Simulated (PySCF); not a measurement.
# 1-(trimethylsilyl)propyne: runs on many settings

Which settings matter for 1-(trimethylsilyl)propyne (`CC#C[Si](C)(C)C`), and how do bad ones show?

The runs use PySCF 2.14.0, with density-fitted response routines of our own; the level of theory stands in each step. All values are computed, except where a source is named. Atoms count from 0, in the outputs and in this text.

## 1. The molecule as given

19 atoms, charge 0, multiplicity 1; geometry from: GFN2-xTB.

Bonds of the start (Å): C0–C1 1.45, C1–C2 1.21, C2–Si3 1.85, Si3–C4 1.91, Si3–C5 1.91, Si3–C6 1.91, C0–H7 1.09, C0–H8 1.09, C0–H9 1.09, C4–H10 1.09, C4–H11 1.09, C4–H12 1.09, C5–H13 1.09, C5–H14 1.09, C5–H15 1.09, C6–H16 1.09, C6–H17 1.09, C6–H18 1.09.

## 2. Excited states and response: M06-2X/def2-SVPD

Job settings and geometry (Å):

```
{"job": {"kind": "uv", "xc": "M06-2X", "basis": "def2-SVPD", "nstates": 6, "ntriplets": 0, "tda": true, "max_iter": 3, "scf": {"conv": 1e-15, "max_cycle": 62}}, "charge": 0, "multiplicity": 1}
C      3.658745    -0.259105    -0.359734
C      2.223009    -0.157826    -0.216344
C      1.026186    -0.072606    -0.101311
Si    -0.815313     0.058461     0.078514
C     -1.639943    -0.731796    -1.448980
C     -1.340657    -0.865771     1.662116
C     -1.288061     1.901803     0.204738
H      4.059019     0.670663    -0.763577
H      3.908730    -1.075225    -1.037430
H      4.119517    -0.450697     0.609174
H     -1.363970    -1.777500    -1.545834
H     -2.723510    -0.682023    -1.387270
H     -1.339399    -0.228230    -2.362824
H     -1.062032    -1.914386     1.616046
H     -2.415478    -0.817175     1.813802
H     -0.864861    -0.439048     2.540057
H     -0.978539     2.446729    -0.681967
H     -0.811973     2.371359     1.060285
H     -2.361271     2.031623     0.313077
```

Method: M06-2X/def2-SVPD.

On the command line:

```sh
> OMP_NUM_THREADS=1 python probes_run.py task.json out
```

This one command runs all jobs of the session in turn.

What it wrote:

```text
NotImplementedError: meta-GGA kernel
```

It took 38 s on 1 thread of Intel Xeon 6975P-C, shared host; peak memory 0.96 GiB.

Diagnosis: This response code has no terms for the kinetic-energy density, so it refuses meta-GGA functionals here. The remedy is to take a GGA or a hybrid, or another code.

## 3. Spin-spin couplings: wB97X/6-311G**

Settings changed since step 2:

```diff
@@ -1,2 +1,2 @@
-{"job": {"kind": "uv", "xc": "M06-2X", "basis": "def2-SVPD", "nstates": 6, "ntriplets": 0, "tda": true, "max_iter": 3, "scf": {"conv": 1e-15, "max_cycle": 62}}, "charge": 0, "multiplicity": 1}
+{"job": {"kind": "j", "xc": "wB97X", "basis": "6-311G**", "scf": {"aux": "def2-qzvpp-jkfit"}}, "charge": 0, "multiplicity": 1}
 C      3.658745    -0.259105    -0.359734
```

Level: wB97X/6-311G** indirect spin-spin coupling, non-relativistic, gas phase.

What it wrote:

```text
final grid: 143640 points
cycle   1  E = -525.2977517499  dE =  6.631e-01  |g| = 4.173e-01  |ddm| = 3.254e+00
cycle   2  E = -525.3262597006  dE = -2.851e-02  |g| = 2.899e-01  |ddm| = 7.502e-01
cycle   3  E = -525.3438455237  dE = -1.759e-02  |g| = 8.517e-02  |ddm| = 2.553e-01
cycle   4  E = -525.3453714627  dE = -1.526e-03  |g| = 3.874e-02  |ddm| = 8.656e-02
cycle   5  E = -525.3457230105  dE = -3.515e-04  |g| = 2.790e-03  |ddm| = 4.066e-02
cycle   6  E = -525.3457259795  dE = -2.969e-06  |g| = 1.195e-03  |ddm| = 8.387e-03
cycle   7  E = -525.3457263839  dE = -4.045e-07  |g| = 1.910e-04  |ddm| = 1.936e-03
cycle   8  E = -525.3457264019  dE = -1.797e-08  |g| = 4.366e-05  |ddm| = 6.697e-04
cycle   9  E = -525.3457264027  dE = -7.471e-10  |g| = 1.618e-05  |ddm| = 1.339e-04
converged SCF energy = -525.3457264027

Indirect spin-spin couplings (Hz)
  i      j    bonds     total        FC       PSO       DSO        SD
  0 C    1 C    1     64.966    66.352    -1.559     0.174         -
  0 C    2 C    2     10.402    10.789    -0.254    -0.133         -
  0 C    3 Si   3     -1.469    -1.364    -0.080     0.032    -0.057
  0 C    4 C    4     -0.306    -0.293     0.016    -0.029         -
  0 C    5 C    4     -0.310    -0.297     0.016    -0.029         -
  0 C    6 C    4     -0.308    -0.295     0.016    -0.029         -
  0 C    7 H    1    111.968   110.172     1.205     0.591         -
  0 C    8 H    1    112.107   110.311     1.205     0.591         -
  0 C    9 H    1    112.337   110.544     1.204     0.590         -
  1 C    2 C    1    159.836   153.206     6.478     0.151         -
  1 C    3 Si   2    -21.217   -20.118    -0.624     0.050    -0.525
  1 C    4 C    3      1.220     1.290    -0.033    -0.037         -
  1 C    5 C    3      1.199     1.270    -0.035    -0.036         -
  1 C    6 C    3      1.211     1.282    -0.034    -0.036         -
  1 C    7 H    2    -10.033    -9.880     0.029    -0.183         -
  1 C    8 H    2    -10.054    -9.901     0.030    -0.183         -
  1 C    9 H    2     -9.992    -9.838     0.030    -0.185         -
  1 C   11 H    4      0.785     0.825     0.253    -0.293         -
  1 C   14 H    4      0.772     0.813     0.252    -0.293         -
  1 C   18 H    4      0.776     0.817     0.252    -0.293         -
  2 C    3 Si   1    -94.009   -94.828     1.649    -0.127    -0.703
  2 C    4 C    2      4.856     4.896    -0.050     0.010         -
  2 C    5 C    2      4.828     4.868    -0.050     0.010         -
  2 C    6 C    2      4.875     4.915    -0.050     0.010         -
  2 C    7 H    3      3.012     2.761     0.630    -0.379         -
  2 C    8 H    3      3.011     2.760     0.630    -0.379         -
  2 C    9 H    3      3.037     2.782     0.636    -0.381         -
  2 C   10 H    3      0.219     0.177    -0.040     0.083         -
  2 C   11 H    3      6.409     6.524     0.217    -0.331         -
  2 C   12 H    3      0.200     0.159    -0.039     0.081         -
  2 C   13 H    3      0.214     0.171    -0.039     0.082         -
  2 C   14 H    3      6.398     6.512     0.217    -0.331         -
  2 C   15 H    3      0.219     0.176    -0.040     0.083         -
  2 C   16 H    3      0.221     0.178    -0.040     0.082         -
  2 C   17 H    3      0.207     0.164    -0.040     0.083         -
  2 C   18 H    3      6.406     6.520     0.217    -0.331         -
  3 Si   4 C    1    -53.596   -53.792     1.645    -0.091    -1.359
  3 Si   5 C    1    -53.143   -53.341     1.642    -0.091    -1.354
  3 Si   6 C    1    -53.294   -53.493     1.645    -0.091    -1.355
  3 Si   7 H    4      1.690     1.704    -0.094     0.108    -0.027
  3 Si   8 H    4      1.692     1.706    -0.094     0.108    -0.027
  3 Si   9 H    4      1.688     1.701    -0.095     0.109    -0.027
  3 Si  10 H    2      5.855     5.759     0.161     0.066    -0.131
  3 Si  11 H    2      3.539     3.459     0.154     0.070    -0.145
  3 Si  12 H    2      5.797     5.703     0.160     0.067    -0.132
  3 Si  13 H    2      5.710     5.616     0.160     0.066    -0.132
  3 Si  14 H    2      3.534     3.455     0.154     0.070    -0.146
  3 Si  15 H    2      5.804     5.708     0.161     0.066    -0.131
  3 Si  16 H    2      5.794     5.700     0.161     0.066    -0.132
  3 Si  17 H    2      5.780     5.684     0.161     0.066    -0.131
  3 Si  18 H    2      3.590     3.511     0.154     0.071    -0.145
  4 C    5 C    2      3.936     4.074    -0.120    -0.018         -
  4 C    6 C    2      3.927     4.065    -0.120    -0.018         -
  4 C    8 H    5      1.174     1.193     0.031    -0.051         -
  4 C    9 H    5      0.785     0.832     0.107    -0.154         -
  4 C   10 H    1    104.980   102.673     1.627     0.680         -
  4 C   11 H    1    103.479   101.119     1.681     0.679         -
  4 C   12 H    1    105.252   102.946     1.626     0.680         -
  4 C   13 H    3      0.153     0.182    -0.014    -0.015         -
  4 C   14 H    3     -0.061    -0.030    -0.006    -0.025         -
  4 C   15 H    3      4.716     4.889     0.213    -0.386         -
  4 C   16 H    3      0.157     0.185    -0.014    -0.015         -
  4 C   17 H    3      4.714     4.887     0.213    -0.386         -
  4 C   18 H    3     -0.064    -0.032    -0.006    -0.025         -
  5 C    6 C    2      3.924     4.062    -0.120    -0.018         -
  5 C    7 H    5      0.795     0.841     0.107    -0.154         -
  5 C    9 H    5      1.181     1.201     0.032    -0.051         -
  5 C   10 H    3      0.161     0.189    -0.014    -0.014         -
  5 C   11 H    3     -0.052    -0.021    -0.007    -0.024         -
  5 C   12 H    3      4.733     4.906     0.213    -0.386         -
  5 C   13 H    1    105.063   102.758     1.625     0.680         -
  5 C   14 H    1    103.454   101.094     1.681     0.679         -
  5 C   15 H    1    104.597   102.291     1.626     0.680         -
  5 C   16 H    3      4.728     4.902     0.213    -0.386         -
  5 C   17 H    3      0.162     0.190    -0.014    -0.014         -
  5 C   18 H    3     -0.052    -0.020    -0.006    -0.025         -
  6 C    7 H    5      1.178     1.198     0.031    -0.051         -
  6 C    8 H    5      0.789     0.835     0.107    -0.154         -
  6 C   10 H    3      4.706     4.880     0.213    -0.386         -
  6 C   11 H    3     -0.076    -0.044    -0.006    -0.026         -
  6 C   12 H    3      0.156     0.184    -0.014    -0.015         -
  6 C   13 H    3      4.724     4.898     0.213    -0.386         -
  6 C   14 H    3     -0.057    -0.025    -0.006    -0.025         -
  6 C   15 H    3      0.170     0.198    -0.014    -0.014         -
  6 C   16 H    1    105.196   102.888     1.627     0.680         -
  6 C   17 H    1    104.659   102.353     1.625     0.680         -
  6 C   18 H    1    103.437   101.077     1.681     0.679         -
  7 H    8 H    2    -13.938   -13.704     2.636    -2.870         -
  7 H    9 H    2    -14.005   -13.771     2.637    -2.870         -
  7 H   11 H    6     -0.191    -0.014     0.523    -0.700         -
  7 H   15 H    6     -0.156    -0.049     0.323    -0.430         -
  7 H   18 H    6      0.216     0.368     0.454    -0.606         -
  8 H    9 H    2    -14.031   -13.797     2.637    -2.870         -
  8 H   11 H    6      0.214     0.366     0.454    -0.606         -
  8 H   14 H    6     -0.190    -0.013     0.524    -0.701         -
  8 H   16 H    6     -0.156    -0.049     0.323    -0.430         -
  9 H   10 H    6     -0.156    -0.049     0.323    -0.430         -
  9 H   14 H    6      0.219     0.371     0.455    -0.607         -
  9 H   18 H    6     -0.191    -0.014     0.524    -0.701         -
 10 H   11 H    2    -12.189   -12.299     2.524    -2.414         -
 10 H   12 H    2    -12.391   -12.498     2.502    -2.395         -
 10 H   13 H    4      0.222     0.049    -0.597     0.770         -
 10 H   15 H    4     -0.481    -0.141     0.898    -1.238         -
 10 H   16 H    4     -0.483    -0.143     0.897    -1.237         -
 10 H   17 H    4      1.235     1.745     1.112    -1.621         -
 10 H   18 H    4     -0.488    -0.137     0.912    -1.263         -
 11 H   12 H    2    -12.129   -12.239     2.525    -2.415         -
 11 H   14 H    4      0.242     0.098    -0.542     0.686         -
 11 H   15 H    4     -0.487    -0.136     0.912    -1.262         -
 11 H   17 H    4     -0.495    -0.143     0.912    -1.263         -
 11 H   18 H    4      0.239     0.096    -0.538     0.680         -
 12 H   13 H    4     -0.485    -0.144     0.899    -1.239         -
 12 H   14 H    4     -0.489    -0.139     0.911    -1.261         -
 12 H   15 H    4      1.245     1.754     1.112    -1.621         -
 12 H   16 H    4      0.219     0.046    -0.597     0.770         -
 12 H   17 H    4     -0.485    -0.145     0.898    -1.238         -
 13 H   14 H    2    -12.178   -12.288     2.524    -2.414         -
 13 H   15 H    2    -12.403   -12.510     2.500    -2.393         -
 13 H   16 H    4      1.250     1.759     1.112    -1.621         -
 13 H   17 H    4     -0.484    -0.144     0.898    -1.238         -
 13 H   18 H    4     -0.486    -0.135     0.912    -1.263         -
 14 H   15 H    2    -12.144   -12.254     2.524    -2.414         -
 14 H   16 H    4     -0.489    -0.138     0.912    -1.263         -
 14 H   18 H    4      0.243     0.100    -0.540     0.683         -
 15 H   16 H    4     -0.478    -0.138     0.898    -1.238         -
 15 H   17 H    4      0.225     0.051    -0.600     0.774         -
 16 H   17 H    2    -12.411   -12.518     2.502    -2.395         -
 16 H   18 H    2    -12.121   -12.231     2.526    -2.416         -
 17 H   18 H    2    -12.132   -12.241     2.525    -2.415         -
```

It took 57 s on 1 thread of Intel Xeon 6975P-C, shared host; peak memory 1 GiB.

This basis has no tight s functions, so the Fermi-contact terms are rough.

Beyond four bonds or across contacts, the largest of 1 Hz or more: C5–H9 1.2 Hz, C6–H7 1.2 Hz, C4–H8 1.2 Hz.

A choice of the couplings up to four bonds, sorted by the number of bonds, with means over like pairs; isotopes 13C, 1H, 29Si:

```csv
pair,bonds,J (Hz),Fermi contact (Hz)
C1–C2,1,159.8,153.2
C0–H7,1,112.1,110.3
C4–H10,1,104.5,102.1
C2–Si3,1,-94.0,-94.8
C0–C1,1,65.0,66.4
Si3–C4,1,-53.3,-53.5
C1–Si3,2,-21.2,-20.1
H7–H8,2,-14.0,-13.8
H10–H11,2,-12.2,-12.3
C0–C2,2,10.4,10.8
C1–H7,2,-10.0,-9.9
Si3–H10,2,5.0,5.0
C2–C4,2,4.9,4.9
C4–C5,2,3.9,4.1
C2–H7,3,3.0,2.8
C2–H10,3,2.3,2.3
C4–H13,3,1.6,1.7
C0–Si3,3,-1.5,-1.4
C1–C4,3,1.2,1.3
Si3–H7,4,1.7,1.7
```

Means hide unlike values in this fixed geometry: C2–H10 from 0.2 to 6.4 Hz; C4–H13 from -0.1 to 4.7 Hz. They hold only if the pairs exchange fast.

The spin-dipole term was solved for some atoms only; pairs without it lack that part.

[end of part 1 of 3]
